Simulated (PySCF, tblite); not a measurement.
**C3H13Ge2N: geometry, infrared bands and NMR shifts**

Wanted: the infrared bands and NMR shifts of C3H13Ge2N (`C[C](C)([GeH3])[NH][GeH3]`), by calculation.

The runs use tblite 0.8.0 and PySCF 2.14.0, with density-fitted response routines of our own; the level of theory stands in each step. All values are computed, except where a source is named. Atoms count from 0, in the outputs and in this text.

## Step 1: Starting geometry

19 atoms, charge 0, multiplicity 1; geometry from: force field or distance geometry start.

Bonds of the start (Å): C0–C1 1.53, C1–C2 1.53, C1–Ge3 1.96, C1–N4 1.48, N4–Ge5 1.89, C0–H6 1.12, C0–H7 1.12, C0–H8 1.11, C2–H9 1.12, C2–H10 1.11, C2–H11 1.10, Ge3–H12 1.54, Ge3–H13 1.55, Ge3–H14 1.55, N4–H15 1.05, Ge5–H16 1.55, Ge5–H17 1.54, Ge5–H18 1.54.

## Step 2: Optimising the geometry with GFN2-xTB

Job settings and geometry (Å):

```
{"job": {"kind": "relax", "xc": "GFN2-xTB", "basis": "xTB"}, "charge": 0, "multiplicity": 1}
C      0.530800     1.360200    -0.464500
C      0.354800    -0.070900     0.054900
C      0.425700    -1.091900    -1.088300
Ge     1.876100    -0.447000     1.240300
N     -0.874100    -0.243400     0.869900
Ge    -2.475200     0.078800    -0.081900
H     -0.229200     1.596700    -1.249500
H      0.420200     2.100700     0.368300
H      1.531300     1.492300    -0.919900
H     -0.329600    -0.845400    -1.875000
H      0.210900    -2.115600    -0.716800
H      1.416300    -1.081100    -1.567300
H      3.196200    -0.311300     0.466200
H      1.875200     0.548800     2.426800
H      1.749200    -1.890500     1.798100
H     -0.859800     0.436800     1.671800
H     -3.664100    -0.132300     0.887100
H     -2.532400     1.539400    -0.579500
H     -2.632000    -0.914900    -1.248300
```

Run with:

```sh
> OMP_NUM_THREADS=1 python probes_run.py task.json out
```

This one command runs all jobs of the session in turn.

The log of the run:

```text
step      E/eV     max force
  0    -538.77679    1.227
  1    -538.88533    0.881
  2    -538.98096    0.715
  3    -539.00690    0.378
  4    -539.02846    0.311
  5    -539.03690    0.239
  6    -539.04874    0.308
  7    -539.05705    0.308
  8    -539.06584    0.302
  9    -539.07252    0.212
 10    -539.08001    0.268
 11    -539.08694    0.242
 12    -539.09181    0.191
 13    -539.09481    0.150
 14    -539.09726    0.132
 15    -539.09951    0.145
 16    -539.10131    0.119
 17    -539.10239    0.074
 18    -539.10316    0.074
 19    -539.10412    0.095
 20    -539.10531    0.086
 21    -539.10651    0.077
 22    -539.10762    0.076
 23    -539.10883    0.120
 24    -539.11035    0.132
 25    -539.11204    0.132
 26    -539.11350    0.086
 27    -539.11458    0.078
 28    -539.11558    0.070
 29    -539.11671    0.098
 30    -539.11787    0.087
 31    -539.11894    0.068
 32    -539.11989    0.078
 33    -539.12079    0.079
 34    -539.12159    0.077
 35    -539.12219    0.047
 36    -539.12264    0.047
 37    -539.12312    0.061
 38    -539.12368    0.079
 39    -539.12427    0.063
 40    -539.12480    0.061
 41    -539.12532    0.058
 42    -539.12596    0.075
 43    -539.12676    0.083
 44    -539.12759    0.058
 45    -539.12822    0.050
 46    -539.12867    0.050
 47    -539.12905    0.054
 48    -539.12946    0.044
 49    -539.12992    0.056
 50    -539.13039    0.055
 51    -539.13083    0.062
 52    -539.13123    0.060
 53    -539.13165    0.055
 54    -539.13213    0.057
 55    -539.13268    0.066
 56    -539.13328    0.063
 57    -539.13391    0.048
 58    -539.13453    0.055
 59    -539.13516    0.079
 60    -539.13585    0.078
 61    -539.13657    0.056
 62    -539.13734    0.060
 63    -539.13811    0.075
 64    -539.13879    0.089
 65    -539.13935    0.068
 66    -539.13987    0.058
 67    -539.14048    0.061
 68    -539.14136    0.105
 69    -539.14227    0.126
 70    -539.14336    0.093
 71    -539.14415    0.061
 72    -539.14473    0.059
 73    -539.14516    0.083
 74    -539.14580    0.081
 75    -539.14627    0.043
 76    -539.14662    0.043
 77    -539.14691    0.046
 78    -539.14727    0.061
 79    -539.14764    0.056
 80    -539.14791    0.031
 81    -539.14806    0.027
 82    -539.14818    0.027
 83    -539.14838    0.034
 84    -539.14866    0.040
 85    -539.14892    0.030
 86    -539.14906    0.021
 87    -539.14912    0.020
 88    -539.14919    0.024
 89    -539.14933    0.031
 90    -539.14952    0.035
 91    -539.14971    0.029
 92    -539.14983    0.020
 93    -539.14990    0.019
 94    -539.14997    0.022
 95    -539.15004    0.021
 96    -539.15010    0.015
 97    -539.15015    0.016
 98    -539.15020    0.019
 99    -539.15027    0.022
100    -539.15035    0.025
101    -539.15040    0.020
102    -539.15045    0.024
103    -539.15052    0.032
104    -539.15060    0.031
105    -539.15068    0.021
106    -539.15073    0.012
107    -539.15077    0.015
108    -539.15079    0.014
109    -539.15082    0.010
```

Relaxation path: (not every step is listed)

```csv
step,energy from step 0 (eV),largest force (eV/Å)
0,0.0000,1.2275
1,-0.1085,0.8814
2,-0.2042,0.7155
3,-0.2301,0.3784
4,-0.2517,0.3108
5,-0.2601,0.2394
6,-0.2719,0.3078
7,-0.2803,0.3075
8,-0.2890,0.3020
17,-0.3256,0.0744
26,-0.3367,0.0858
35,-0.3454,0.0473
44,-0.3508,0.0583
53,-0.3549,0.0548
62,-0.3605,0.0600
71,-0.3674,0.0605
80,-0.3711,0.0311
89,-0.3725,0.0307
98,-0.3734,0.0190
104,-0.3738,0.0310
105,-0.3739,0.0209
106,-0.3739,0.0116
107,-0.3740,0.0146
108,-0.3740,0.0145
109,-0.3740,0.0103
```

Distances of close pairs at the start and the end, largest changes first:

```csv
bond,before (Å),after (Å),change (Å)
N4–Ge5,1.890,1.817,-0.073
Ge3–H14,1.553,1.494,-0.058
Ge5–H16,1.548,1.492,-0.056
Ge3–H13,1.549,1.501,-0.048
C1–Ge3,1.965,2.012,+0.047
Ge5–H18,1.540,1.494,-0.046
N4–H15,1.052,1.014,-0.038
Ge3–H12,1.536,1.502,-0.035
```

The next job starts from the end point, and lists it.

## Step 3: Harmonic vibrations with GFN2-xTB

Job settings and geometry (Å):

```
{"job": {"kind": "ir", "xc": "GFN2-xTB", "basis": "xTB"}, "charge": 0, "multiplicity": 1}
C      0.683773     1.465923    -0.467132
C      0.395932     0.045138     0.008586
C      0.350884    -0.903365    -1.175251
Ge     1.822574    -0.551232     1.296181
N     -0.865377    -0.033069     0.731519
Ge    -2.502728    -0.106400    -0.052499
H     -0.105441     1.801651    -1.143281
H      0.726981     2.152467     0.379108
H      1.636317     1.505531    -0.993784
H     -0.398742    -0.567066    -1.896492
H      0.082083    -1.902672    -0.837173
H      1.318839    -0.944020    -1.672232
H      3.206294    -0.524402     0.713399
H      1.843758     0.342828     2.501364
H      1.569838    -1.939348     1.788594
H     -0.848230     0.616411     1.510169
H     -3.459232     0.033181     1.084671
H     -2.806506     0.959483    -1.079321
H     -2.660820    -1.441787    -0.703889
```

The log of the run:

```text
mode    cm-1     km/mol
  1      70.2      0.56
  2     103.4      0.10
  3     114.2      0.04
  4     150.4      0.40
  5     179.3      0.77
  6     203.2      0.68
  7     238.0      0.09
  8     272.2      1.18
  9     289.7      0.22
 10     364.3      5.25
 11     373.9      1.67
 12     455.3     51.77
 13     491.7     81.54
 14     525.1     97.09
 15     532.1     74.17
 16     556.3     78.15
 17     613.2     66.44
 18     704.0    105.90
 19     754.2    863.85
 20     789.0    110.10
 21     833.9    119.40
 22     848.8    119.45
 23     855.4     73.57
 24     858.3    182.09
 25     890.0     12.87
 26     952.5      1.70
 27    1000.8     18.38
 28    1003.2      5.11
 29    1131.8      4.71
 30    1156.7     17.61
 31    1204.1     72.88
 32    1314.3     52.15
 33    1391.1      6.97
 34    1405.4      4.78
 35    1471.6      1.68
 36    1478.7      0.90
 37    1485.3      4.34
 38    1493.4      2.74
 39    1892.0    315.75
 40    1939.1    179.88
 41    2023.5    280.08
 42    2031.9    459.62
 43    2069.2    501.29
 44    2078.1    531.05
 45    2949.2     47.78
 46    2970.3     77.02
 47    2991.3     33.49
 48    3003.0      2.89
 49    3009.4     48.89
 50    3011.8     28.89
 51    3353.7      7.19
```

Which atoms move in the most intense modes:

```csv
cm⁻¹,km/mol,atoms
754,863.9,"H14 26 %, H13 25 %, H12 24 %"
858,182.1,"H13 40 %, H14 36 %"
1892,315.8,H17 93 %
1939,179.9,"H12 47 %, H13 36 %, H14 16 %"
2024,280.1,"H18 64 %, H16 29 %"
2032,459.6,"H13 53 %, H12 45 %"
2069,501.3,H14 81 %
2078,531.0,"H16 65 %, H18 32 %"
```

## Step 4: NMR shieldings: PBE0/pcSseg-1

Same as in step 3 but for these lines:

```diff
@@ -1,2 +1,2 @@
-{"job": {"kind": "ir", "xc": "GFN2-xTB", "basis": "xTB"}, "charge": 0, "multiplicity": 1}
+{"job": {"kind": "nmr", "xc": "PBE0", "basis": "pcSseg-1"}, "charge": 0, "multiplicity": 1}
 C      0.683773     1.465923    -0.467132
```

Method: GIAO PBE0/pcSseg-1 NMR shielding, non-relativistic, gas phase.

The log of the run:

```text
coarse grid: 67632 points
cycle   1  E = -4329.5628450308  dE = -9.380e-01  |g| = 1.235e+00  |ddm| = 3.960e+00
cycle   2  E = -4329.4987900396  dE =  6.405e-02  |g| = 1.278e+00  |ddm| = 1.303e+00
cycle   3  E = -4329.6677548573  dE = -1.690e-01  |g| = 2.000e-01  |ddm| = 9.180e-01
cycle   4  E = -4329.6750430093  dE = -7.288e-03  |g| = 8.387e-02  |ddm| = 2.423e-01
cycle   5  E = -4329.6764455240  dE = -1.403e-03  |g| = 6.407e-03  |ddm| = 8.176e-02
cycle   6  E = -4329.6764533323  dE = -7.808e-06  |g| = 2.431e-03  |ddm| = 9.955e-03
final grid: 140528 points
cycle   7  E = -4329.6765093800  dE =  8.891e-07  |g| = 3.267e-03  |ddm| = 5.714e-03
cycle   8  E = -4329.6765070389  dE =  2.341e-06  |g| = 4.642e-03  |ddm| = 6.852e-03
cycle   9  E = -4329.6765117986  dE = -4.760e-06  |g| = 1.774e-04  |ddm| = 3.895e-03
cycle  10  E = -4329.6765118072  dE = -8.621e-09  |g| = 2.993e-05  |ddm| = 2.752e-04
cycle  11  E = -4329.6765118073  dE = -1.319e-10  |g| = 4.259e-06  |ddm| = 2.369e-05
converged SCF energy = -4329.6765118073

GIAO shielding tensors (ppm)
atom      isotropic    diamagn.    paramagn.     s11        s22        s33       span
  0 C      153.568     247.939     -94.372    133.549    142.650    184.503     50.954
  1 C      135.963     242.747    -106.784    115.402    132.808    159.679     44.276
  2 C      157.117     249.034     -91.916    142.546    148.737    180.069     37.523
  3 Ge    1530.174    2756.122   -1225.949   1423.010   1468.459   1699.052    276.042
  4 N      219.526     325.217    -105.691    179.290    199.480    279.810    100.520
  5 Ge    1512.848    2756.300   -1243.452   1395.934   1479.892   1662.718    266.784
  6 H       30.109      31.441      -1.332     26.052     29.205     35.070      9.018
  7 H       30.423      31.653      -1.230     26.509     28.688     36.072      9.564
  8 H       30.333      31.248      -0.915     26.104     27.822     37.072     10.968
  9 H       30.390      32.034      -1.644     26.068     30.018     35.085      9.017
 10 H       29.925      31.865      -1.940     26.236     27.879     35.659      9.423
 11 H       30.154      31.231      -1.076     25.511     28.564     36.388     10.877
 12 H       27.940      29.831      -1.891     21.010     22.969     39.841     18.831
 13 H       28.275      30.226      -1.951     21.769     23.888     39.169     17.400
 14 H       28.226      29.887      -1.661     21.674     23.780     39.225     17.550
 15 H       31.615      35.694      -4.079     20.749     33.405     40.691     19.943
 16 H       27.857      29.110      -1.253     20.959     22.928     39.685     18.726
 17 H       26.811      29.232      -2.421     19.253     22.775     38.405     19.151
 18 H       27.413      29.630      -2.216     20.085     23.859     38.296     18.212
```

It took 44 s on 1 thread of Arm Neoverse V2, shared host; peak memory 0.96 GiB.

The references, computed at this level on geometries of the same kind, shield at (ppm): 1H TMS 31.72, 13C TMS 186.9, 15N NH3 267.7, 73Ge GeMe4 1331. Their shielding less the atom's gives the shift. The references are single molecules in the gas phase, so shifts against H2O, NH3, PH3, H3PO4 or CFCl3 are not on the usual liquid scales and can be off by tens of ppm. Atoms listed in one row are averaged.

```csv
atoms,environment,σ (ppm),δ (ppm)
C1,fully substituted sp3 carbon bonded to Ge and N,136.0,51.0
"C0, C2",methyl carbon,155.3,31.6
"H16, H17, H18",hydrogen on a germanium bonded to N,27.36,4.36
"H12, H13, H14",hydrogen on a germanium bonded to C,28.15,3.57
"H6, H7, H8, H9, H10, H11",hydrogen on a methyl carbon,30.22,1.49
H15,"hydrogen on a nitrogen bonded to C, Ge",31.61,0.10
Ge5,"germanium bonded to N, 3 H",1513,-182
Ge3,"germanium bonded to C, 3 H",1530,-199
N4,"nitrogen bonded to C, Ge, H",219.5,48.2
```

Charges from the same density, by scheme (e):

```csv
atoms,Mulliken,IAO,Hirshfeld,ESP fit
"C0, C2",-0.15,-0.42,-0.13,-0.61
C1,-0.52,-0.04,0.00,0.58
Ge3,0.31,0.44,0.28,0.10
N4,-0.67,-0.64,-0.24,-0.79
Ge5,0.40,0.60,0.34,0.39
```

Mayer bond orders: C0–C1 0.99, C1–C2 1.01, C1–Ge3 0.86, C1–N4 0.88, N4–Ge5 0.90.

## Step 5: What came out

| quantity | value |
| --- | --- |
| strongest single infrared mode (GFN2-xTB) | 754 cm⁻¹, 864 km/mol |
| zero-point energy (GFN2-xTB) | 88.5 kcal/mol |
| 13C shifts against TMS (PBE0/pcSseg-1, means over atoms taken as alike) | 51.0, 31.6 ppm |
| 1H shifts against TMS (PBE0/pcSseg-1, means over atoms taken as alike) | 4.36, 3.57, 1.49, 0.10 ppm |
| 73Ge shifts against GeMe4 (PBE0/pcSseg-1) | -182, -199 ppm |
| 15N shifts against NH3 (PBE0/pcSseg-1) | 48.2 ppm |

In words: Relaxing lowered the energy by 0.374 eV in 109 steps; the close pair that moved most is N4–Ge5, from 1.890 to 1.817 Å. All 51 modes are real, so the xTB geometry is a minimum. The strongest single mode, at 754 cm⁻¹, has its largest shares on H14, H13 and H12 (the list is cut at 3 atoms). GFN2-xTB is a fitted tight-binding method: band positions and strengths are rough. Its intensities can rank the bands wrongly. Spin-orbit coupling is left out, which matters for shieldings and couplings at and beside the heavy atoms.
